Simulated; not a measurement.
# C4H8O4: the cost of one run

Computed with an electronic-structure code (the levels named in each step, unless a step's input says otherwise).

## Step 1: The starting structure

Bond lengths: C1–C2 1.503 Å, C2–O3 1.217 Å, C2–O4 1.308 Å, C5–C6 1.503 Å, C6–O7 1.217 Å, C6–O8 1.308 Å, C1–H9 1.085 Å, C1–H10 1.088 Å, C1–H11 1.087 Å, O4–H12 1.006 Å, C5–H13 1.085 Å, C5–H14 1.087 Å, C5–H15 1.088 Å, O8–H16 1.006 Å. Angles (14 of 20 angles, heavy atoms first): C1–C2–O3 123.0°, C1–C2–O4 113.2°, O3–C2–O4 123.7°, C5–C6–O7 123.1°, C5–C6–O8 113.2°, O7–C6–O8 123.7°, C2–C1–H9 110.0°, C2–C1–H10 109.1°, C2–C1–H11 109.3°, C2–O4–H12 112.6°, C6–C5–H13 110.1°, C6–C5–H14 109.5°, C6–C5–H15 108.8°, C6–O8–H16 112.6°.

As a file:

```xyz
16

C     1.8177   -2.8775    0.3196
C     1.0234   -1.6098    0.1727
O    -0.1933   -1.5832    0.1913
O     1.7711   -0.5464    0.0254
C    -1.8172    2.8790   -0.3092
C    -1.0234    1.6099   -0.1725
O     0.1930    1.5803   -0.2087
O    -1.7713    0.5479   -0.0173
H     1.1488   -3.7279    0.4042
H     2.4438   -2.8043    1.2059
H     2.4690   -2.9947   -0.5431
H     1.2304    0.2966   -0.0709
H    -1.1511    3.7357   -0.3249
H    -2.5198    2.9573    0.5166
H    -2.3878    2.8376   -1.2343
H    -1.2311   -0.2962    0.0672
```

## Step 2: A rough first relaxation, PBE-D4/def2-SVP

This run stands in another session on the same molecule. It ended at:

```xyz
16

C     1.7920   -2.8496    0.3116
C     0.9884   -1.5811    0.1726
O    -0.2544   -1.5935    0.1980
O     1.7189   -0.4988    0.0294
C    -1.7919    2.8498   -0.3106
C    -0.9885    1.5821   -0.1638
O     0.2544    1.5946   -0.1879
O    -1.7189    0.4998   -0.0204
H     1.1194   -3.7193    0.4018
H     2.4455   -2.7792    1.2040
H     2.4591   -2.9683   -0.5651
H     1.1103    0.3409   -0.0573
H    -1.1209    3.7249   -0.3443
H    -2.5088    2.9422    0.5287
H    -2.3921    2.7995   -1.2413
H    -1.1102   -0.3398    0.0667
```

## Step 3: Relaxation, HF/STO-3G

File input.yaml:

```yaml
crystal:
  periodic: [false, false, false]
  atoms:
    - { symbol: C, position_ang: [1.79203193, -2.8496165, 0.31157737] }
    - { symbol: C, position_ang: [0.98842503, -1.58109292, 0.17264642] }
    - { symbol: O, position_ang: [-0.25440252, -1.59351662, 0.19804924] }
    - { symbol: O, position_ang: [1.71887628, -0.49877526, 0.02940423] }
    - { symbol: C, position_ang: [-1.79191274, 2.84984673, -0.31055157] }
    - { symbol: C, position_ang: [-0.98846894, 1.58209543, -0.1637529] }
    - { symbol: O, position_ang: [0.2543974, 1.5946468, -0.18792214] }
    - { symbol: O, position_ang: [-1.71891414, 0.49981117, -0.0204445] }
    - { symbol: H, position_ang: [1.11941191, -3.71931541, 0.40176214] }
    - { symbol: H, position_ang: [2.44551297, -2.7792349, 1.20399994] }
    - { symbol: H, position_ang: [2.45908374, -2.96829993, -0.56513121] }
    - { symbol: H, position_ang: [1.11025764, 0.34087615, -0.05733056] }
    - { symbol: H, position_ang: [-1.12091966, 3.72485621, -0.34428779] }
    - { symbol: H, position_ang: [-2.50884311, 2.94219488, 0.52869039] }
    - { symbol: H, position_ang: [-2.39212638, 2.79946235, -1.24132526] }
    - { symbol: H, position_ang: [-1.11024941, -0.33975817, 0.06673619] }
basis:
  gaussian: { orbitals: STO-3G }
hamiltonian:
  xc: hf
relax:
  f_tol: 0.004
  max_steps: 150
```

On the command line:

```sh
dft run input.yaml --threads 4 --pin off --max-ram 10240MiB --backend cpu --events-out ev --progress --plain --runs-dir out
```

What time and memory should one allow on 4 threads of Arm Neoverse V1, shared host?

About 7.4 s, with a peak of 0.12 GiB.
